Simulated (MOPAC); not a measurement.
# CH4ClFSi (SMILES C[SiH](F)Cl) at MNDO

What is the adiabatic ionisation energy of CH4ClFSi at MNDO? 

The calculation is run with MOPAC 23.2.5.

3 further runs of the same task are left out: 1 that didn't finish, 2 set aside as unsound or not needed.

## 1. The system as given

CH4ClFSi: 8 atoms, total charge 0, spin state singlet. As SMILES, `C[SiH](F)Cl`. All atoms were displaced at random from a relaxed shape. The run starts from this shape.

Bond lengths: C1–Si2 1.850 Å, Si2–F3 1.577 Å, Si2–Cl4 2.028 Å, C1–H5 1.087 Å, C1–H6 1.096 Å, C1–H7 1.095 Å, Si2–H8 1.491 Å. Some angles: C1–Si2–F3 109.1°, C1–Si2–Cl4 111.5°, F3–Si2–Cl4 107.5°, C1–Si2–H8 113.1°, F3–Si2–H8 106.8°, Cl4–Si2–H8 108.6°, Si2–C1–H5 110.6°, Si2–C1–H6 109.2°, Si2–C1–H7 109.1°, H5–C1–H6 108.9°.

## 2. A structure relaxation at MNDO

job.mop

```
MNDO CYCLES=300 EF DISP MULLIK GRADIENTS GNORM=0.02 AUX(PRECISION=6) T=10M THREADS=1
CH4ClFSi

C     -0.271492     0.969737     0.091318
Si     0.345982    -0.766118    -0.080427
F      0.822199    -1.286966     1.329513
Cl    -1.114962    -2.013068    -0.731120
H      0.522284     1.624396     0.441304
H     -0.620036     1.326003    -0.885074
H     -1.110045     0.984438     0.794602
H      1.514176    -0.883146    -0.999598
```

Command:

```bash
mopac job.mop
```

job.out:

```text
MOPAC v23.2.5
MNDO CALCULATION RESULTS

 *  MNDO       - The MNDO Hamiltonian to be used
 *  EF         - USE EF ROUTINE FOR MINIMUM SEARCH
 *  THREADS=1  - MULTI-THREADING NOT USED
 *  CYCLES=    - DO A MAXIMUM OF 300 STEPS
 *  GNORM      - EXIT WHEN GRADIENT NORM DROPS BELOW 0.020
 *  AUX        - OUTPUT AUXILIARY INFORMATION
 *  GRADIENTS  - ALL GRADIENTS TO BE PRINTED
 *  DISP       - PRINT DISPERSION AND HYDROGEN BOND ENERGIES
 *  MULLIK     - THE MULLIKEN ANALYSIS TO BE PERFORMED
MNDO CYCLES=300 EF DISP MULLIK GRADIENTS GNORM=0.02 AUX(PRECISION=6) T=10M THREADS=1
 CH4ClFSi

   ATOM   CHEMICAL          X               Y               Z
  NUMBER   SYMBOL      (ANGSTROMS)     (ANGSTROMS)     (ANGSTROMS)

     1       C         -0.27149200  *   0.96973700  *   0.09131800  *
     2      Si          0.34598200  *  -0.76611800  *  -0.08042700  *
     3       F          0.82219900  *  -1.28696600  *   1.32951300  *
     4      Cl         -1.11496200  *  -2.01306800  *  -0.73112000  *
     5       H          0.52228400  *   1.62439600  *   0.44130400  *
     6       H         -0.62003600  *   1.32600300  *  -0.88507400  *
     7       H         -1.11004500  *   0.98443800  *   0.79460200  *
     8       H          1.51417600  *  -0.88314600  *  -0.99959800  *

          CARTESIAN COORDINATES

    NO.       ATOM           X           Y           Z

     1         C         -0.2715      0.9697      0.0913
     2        Si          0.3460     -0.7661     -0.0804
     3         F          0.8222     -1.2870      1.3295
     4        Cl         -1.1150     -2.0131     -0.7311
     5         H          0.5223      1.6244      0.4413
     6         H         -0.6200      1.3260     -0.8851
     7         H         -1.1100      0.9844      0.7946
     8         H          1.5142     -0.8831     -0.9996

           Empirical Formula: C H4 Si F Cl  =     8 atoms

      MOLECULAR POINT GROUP   :   C1

      RHF CALCULATION, NO. OF DOUBLY OCCUPIED LEVELS = 13

          Geometry optimization using EF

          DIAGONAL MATRIX USED AS START HESSIAN

 CYCLE:     1 TIME:   0.004 TIME LEFT: 10.00M  GRAD.:   107.618 HEAT: -145.5379
 CYCLE:     2 TIME:   0.004 TIME LEFT: 10.00M  GRAD.:    61.647 HEAT: -149.8267
 CYCLE:     3 TIME:   0.000 TIME LEFT: 10.00M  GRAD.:    71.947 HEAT: -149.8678
 CYCLE:     4 TIME:   0.004 TIME LEFT: 10.00M  GRAD.:    21.238 HEAT: -150.9612
 CYCLE:     5 TIME:   0.004 TIME LEFT: 10.00M  GRAD.:    16.306 HEAT: -151.1091
 CYCLE:     6 TIME:   0.004 TIME LEFT: 10.00M  GRAD.:    21.064 HEAT: -151.1134
 CYCLE:     7 TIME:   0.000 TIME LEFT: 10.00M  GRAD.:    16.300 HEAT: -151.2003
 CYCLE:     8 TIME:   0.004 TIME LEFT: 10.00M  GRAD.:     6.747 HEAT: -151.2803
 CYCLE:     9 TIME:   0.000 TIME LEFT: 10.00M  GRAD.:     9.430 HEAT: -151.2882
 CYCLE:    10 TIME:   0.004 TIME LEFT: 10.00M  GRAD.:     3.088 HEAT: -151.3244
 CYCLE:    11 TIME:   0.004 TIME LEFT: 10.00M  GRAD.:     2.127 HEAT: -151.3391
 CYCLE:    12 TIME:   0.004 TIME LEFT: 10.00M  GRAD.:     2.531 HEAT: -151.3475
 CYCLE:    13 TIME:   0.004 TIME LEFT: 10.00M  GRAD.:     1.202 HEAT: -151.3514
 CYCLE:    14 TIME:   0.000 TIME LEFT: 10.00M  GRAD.:     0.639 HEAT: -151.3533
 CYCLE:    15 TIME:   0.004 TIME LEFT: 10.00M  GRAD.:     0.418 HEAT: -151.3542
 CYCLE:    16 TIME:   0.004 TIME LEFT: 10.00M  GRAD.:     0.255 HEAT: -151.3544
 CYCLE:    17 TIME:   0.000 TIME LEFT: 10.00M  GRAD.:     0.142 HEAT: -151.3545
 CYCLE:    18 TIME:   0.004 TIME LEFT: 10.00M  GRAD.:     0.112 HEAT: -151.3545
 CYCLE:    19 TIME:   0.004 TIME LEFT: 10.00M  GRAD.:     0.067 HEAT: -151.3545
 CYCLE:    20 TIME:   0.000 TIME LEFT: 10.00M  GRAD.:     0.053 HEAT: -151.3545
 CYCLE:    21 TIME:   0.016 TIME LEFT: 10.00M  GRAD.:     0.051 HEAT: -151.3545
 CYCLE:    22 TIME:   0.000 TIME LEFT: 10.00M  GRAD.:     0.053 HEAT: -151.3545
 CYCLE:    23 TIME:   0.004 TIME LEFT: 10.00M  GRAD.:     0.056 HEAT: -151.3545
 CYCLE:    24 TIME:   0.004 TIME LEFT: 10.00M  GRAD.:     0.062 HEAT: -151.3545
 CYCLE:    25 TIME:   0.000 TIME LEFT: 10.00M  GRAD.:     0.065 HEAT: -151.3545
 CYCLE:    26 TIME:   0.004 TIME LEFT: 10.00M  GRAD.:     0.078 HEAT: -151.3545
 CYCLE:    27 TIME:   0.000 TIME LEFT: 10.00M  GRAD.:     0.064 HEAT: -151.3545
 CYCLE:    28 TIME:   0.004 TIME LEFT: 10.00M  GRAD.:     0.367 HEAT: -151.3544
 CYCLE:    29 TIME:   0.000 TIME LEFT: 10.00M  GRAD.:     0.089 HEAT: -151.3546
 CYCLE:    30 TIME:   0.004 TIME LEFT: 10.00M  GRAD.:     0.069 HEAT: -151.3546
 CYCLE:    31 TIME:   0.000 TIME LEFT: 10.00M  GRAD.:     0.094 HEAT: -151.3546
 CYCLE:    32 TIME:   0.004 TIME LEFT: 10.00M  GRAD.:     1.580 HEAT: -151.3511
 CYCLE:    33 TIME:   0.004 TIME LEFT: 10.00M  GRAD.:     0.209 HEAT: -151.3545
 CYCLE:    34 TIME:   0.000 TIME LEFT: 10.00M  GRAD.:     0.091 HEAT: -151.3546
 CYCLE:    35 TIME:   0.008 TIME LEFT: 10.00M  GRAD.:     0.089 HEAT: -151.3545
 CYCLE:    36 TIME:   0.000 TIME LEFT: 10.00M  GRAD.:     0.061 HEAT: -151.3546
 CYCLE:    37 TIME:   0.004 TIME LEFT: 10.00M  GRAD.:     0.086 HEAT: -151.3546
 CYCLE:    38 TIME:   0.004 TIME LEFT: 10.00M  GRAD.:     0.043 HEAT: -151.3546
 CYCLE:    39 TIME:   0.000 TIME LEFT: 10.00M  GRAD.:     0.166 HEAT: -151.3545
 CYCLE:    40 TIME:   0.004 TIME LEFT: 10.00M  GRAD.:     0.156 HEAT: -151.3545
 CYCLE:    41 TIME:   0.004 TIME LEFT: 10.00M  GRAD.:     0.145 HEAT: -151.3545
 CYCLE:    42 TIME:   0.000 TIME LEFT: 10.00M  GRAD.:     0.037 HEAT: -151.3545

 HEAT OF FORMATION IS ESSENTIALLY STATIONARY

 -------------------------------------------------------------------------------
 MNDO CYCLES=300 EF DISP MULLIK GRADIENTS GNORM=0.02 AUX(PRECISION=6) T=10M THREADS=1
 CH4ClFSi

     GEOMETRY OPTIMISED USING EIGENVECTOR FOLLOWING (EF).
     SCF FIELD WAS ACHIEVED

                              MNDO CALCULATION

          FINAL HEAT OF FORMATION =       -151.35454 KCAL/MOL =    -633.26739 KJ/MOL

          TOTAL ENERGY            =     -25609.99195 KCAL/MOL = ELECTRONIC ENERGY + CORE-CORE REPULSION
          ENERGY OF ATOMS         =      25458.63741 KCAL/MOL
                              SUM =       -151.35454 KCAL/MOL
          DISPERSION ENERGY       =          0.00000 KCAL/MOL
                              SUM =       -151.35454 KCAL/MOL = FINAL HEAT OF FORMATION

          TOTAL ENERGY            =      -1110.55436 EV
          ELECTRONIC ENERGY       =      -2588.73689 EV
          CORE-CORE REPULSION     =       1478.18253 EV
          COSMO AREA              =        117.57 SQUARE ANGSTROMS
          COSMO VOLUME            =        107.03 CUBIC ANGSTROMS

          GRADIENT NORM           =          0.03744          =       0.01324 PER ATOM
          IONIZATION POTENTIAL    =         12.091220 EV
          HOMO LUMO ENERGIES (EV) =        -12.091  0.060
          NO. OF FILLED LEVELS    =         13
          MOLECULAR WEIGHT        =         98.5795         POINT GROUP:  C1

          MOLECULAR DIMENSIONS (Angstroms)

            Atom       Atom       Distance
            H     5   Cl     4     4.19896
            H     6    F     3     3.58637
            H     8    H     7     3.28330

          SCF CALCULATIONS        =         48

          WALL-CLOCK TIME         =      0.137 SECONDS
          COMPUTATION TIME        =      0.068 SECONDS

       FINAL  POINT  AND  DERIVATIVES

   PARAMETER     ATOM    TYPE            VALUE        GRADIENT
      1          1  C    CARTESIAN X    -0.266438     -0.013277  KCAL/ANGSTROM
      2          1  C    CARTESIAN Y     0.932953      0.010857  KCAL/ANGSTROM
      3          1  C    CARTESIAN Z     0.081284      0.004038  KCAL/ANGSTROM
      4          2 Si    CARTESIAN X     0.388339     -0.006318  KCAL/ANGSTROM
      5          2 Si    CARTESIAN Y    -0.738098      0.002187  KCAL/ANGSTROM
      6          2 Si    CARTESIAN Z    -0.066975      0.004071  KCAL/ANGSTROM
      7          3  F    CARTESIAN X     0.846563      0.000247  KCAL/ANGSTROM
      8          3  F    CARTESIAN Y    -1.284834      0.010151  KCAL/ANGSTROM
      9          3  F    CARTESIAN Z     1.351899      0.000154  KCAL/ANGSTROM
     10          4 Cl    CARTESIAN X    -1.151650      0.007158  KCAL/ANGSTROM
     11          4 Cl    CARTESIAN Y    -2.025003     -0.006811  KCAL/ANGSTROM
     12          4 Cl    CARTESIAN Z    -0.756093     -0.005231  KCAL/ANGSTROM
     13          5  H    CARTESIAN X     0.500512     -0.003251  KCAL/ANGSTROM
     14          5  H    CARTESIAN Y     1.643393     -0.014527  KCAL/ANGSTROM
     15          5  H    CARTESIAN Z     0.445774     -0.010419  KCAL/ANGSTROM
     16          6  H    CARTESIAN X    -0.621226      0.004275  KCAL/ANGSTROM
     17          6  H    CARTESIAN Y     1.319354     -0.004586  KCAL/ANGSTROM
     18          6  H    CARTESIAN Z    -0.892884      0.013762  KCAL/ANGSTROM
     19          7  H    CARTESIAN X    -1.120851      0.012870  KCAL/ANGSTROM
     20          7  H    CARTESIAN Y     0.998095      0.000785  KCAL/ANGSTROM
     21          7  H    CARTESIAN Z     0.781433     -0.008169  KCAL/ANGSTROM
     22          8  H    CARTESIAN X     1.418718     -0.001704  KCAL/ANGSTROM
     23          8  H    CARTESIAN Y    -0.868554      0.001945  KCAL/ANGSTROM
     24          8  H    CARTESIAN Z    -0.968542      0.001795  KCAL/ANGSTROM

   ATOM   CHEMICAL          X               Y               Z
  NUMBER   SYMBOL      (ANGSTROMS)     (ANGSTROMS)     (ANGSTROMS)

     1       C         -0.26643818  *   0.93295307  *   0.08128427  *
     2      Si          0.38833873  *  -0.73809777  *  -0.06697514  *
     3       F          0.84656349  *  -1.28483386  *   1.35189887  *
     4      Cl         -1.15165009  *  -2.02500300  *  -0.75609267  *
     5       H          0.50051215  *   1.64339258  *   0.44577428  *
     6       H         -0.62122611  *   1.31935419  *  -0.89288430  *
     7       H         -1.12085117  *   0.99809516  *   0.78143327  *
     8       H          1.41871781  *  -0.86855413  *  -0.96854226  *

                             CARTESIAN COORDINATES

   1    C       -0.266438184     0.932953066     0.081284271
   2   Si        0.388338730    -0.738097769    -0.066975140
   3    F        0.846563493    -1.284833857     1.351898867
   4   Cl       -1.151650090    -2.025003003    -0.756092670
   5    H        0.500512147     1.643392576     0.445774282
   6    H       -0.621226110     1.319354188    -0.892884300
   7    H       -1.120851167     0.998095160     0.781433268
   8    H        1.418717811    -0.868554125    -0.968542259

           Empirical Formula: C H4 Si F Cl  =     8 atoms

      MOLECULAR POINT GROUP   :   C1

                  EIGENVALUES
 -44.22673 -31.86815 -24.39530 -18.32251 -16.51838 -16.26881 -15.95701 -14.71326
 -14.54093 -13.22316 -13.05477 -12.62130 -12.09122   0.06049   1.41606   1.69597
   2.97730   3.39952   3.59648   5.29736

              NET ATOMIC CHARGES AND DIPOLE CONTRIBUTIONS

  ATOM NO.   TYPE          CHARGE      No. of ELECS.   s-Pop       p-Pop
    1          C          -0.373388        4.3734     1.26137     3.11202
    2         Si           1.600576        2.3994     0.94952     1.44990
    3          F          -0.493713        7.4937     1.86544     5.62827
    4         Cl          -0.510126        7.5101     1.98712     5.52300
    5          H           0.020496        0.9795     0.97950
    6          H           0.027308        0.9727     0.97269
    7          H           0.030895        0.9691     0.96911
    8          H          -0.302047        1.3020     1.30205
 DIPOLE           X         Y         Z       TOTAL
 POINT-CHG.     2.021     2.404    -0.566     3.191
 HYBRID        -0.180     0.320     0.294     0.470
 SUM            1.840     2.724    -0.272     3.298

          ATOMIC ORBITAL ELECTRON POPULATIONS

     Atom    s        px        py        pz
    1  C   1.26137   0.99819   1.13698   0.97685
    2 Si   0.94952   0.47430   0.52214   0.45347
    3  F   1.86544   1.93518   1.93109   1.76200
    4 Cl   1.98712   1.75610   1.82798   1.93892
    5  H   0.97950
    6  H   0.97269
    7  H   0.96911
    8  H   1.30205

           MULLIKEN POPULATION ANALYSIS

        MULLIKEN POPULATIONS AND CHARGES

      NO.  ATOM   POPULATION      CHARGE
        1    C     4.547853     -0.547853
        2   Si     2.125097      1.874903
        3    F     7.565309     -0.565309
        4   Cl     7.557400     -0.557400
        5    H     0.953129      0.046871
        6    H     0.944182      0.055818
        7    H     0.940104      0.059896
        8    H     1.366926     -0.366926

          Chemical-Potential Equalization

          Energy                    =                  NaN   kcal/mol
          Pot(1)                    =                  NaN   eV
          Dipole correction(1)      =                  NaN   au

 *                    *
 * JOB ENDED NORMALLY *
 *                    *

 TOTAL JOB TIME:             0.14 SECONDS

 == MOPAC DONE ==
```

Wall time 0.17 s (1 thread of Intel Xeon Platinum 8259CL at 2.50GHz (Skylake/Cascade Lake), shared host).

Steps, from the record of the run:

```
step  energy from the first frame kept (eV)  largest force (eV/Å)
   0                                 0.0000                3.2348
   2                                -0.1878                2.1446
   4                                -0.2416                0.4188
   6                                -0.2455                0.4347
   8                                -0.2494                0.2838
  10                                -0.2516                0.0499
  12                                -0.2521                0.0270
  14                                -0.2522                0.0094
  16                                -0.2522                0.0039
  18                                -0.2522                0.0019
  20                                -0.2522                0.0010
  22                                -0.2522                0.0015
  24                                -0.2522                0.0017
  26                                -0.2522                0.0014
  28                                -0.2522                0.0021
  30                                -0.2522                0.0025
  32                                -0.2522                0.0064
  34                                -0.2522                0.0024
  36                                -0.2522                0.0022
  38                                -0.2522                0.0043
  40                                -0.2522                0.0038
  41                                -0.2522                0.0008
```

After the run. Bond lengths: C1–Si2 1.801 Å, Si2–F3 1.588 Å, Si2–Cl4 2.122 Å, C1–H5 1.107 Å, C1–H6 1.106 Å, C1–H7 1.107 Å, Si2–H8 1.375 Å. Some angles: C1–Si2–F3 110.5°, C1–Si2–Cl4 109.0°, F3–Si2–Cl4 106.9°, C1–Si2–H8 114.5°, F3–Si2–H8 109.7°, Cl4–Si2–H8 105.9°, Si2–C1–H5 111.8°, Si2–C1–H6 111.6°, Si2–C1–H7 112.8°, H5–C1–H6 106.7°.

[end of part 1 of 2]
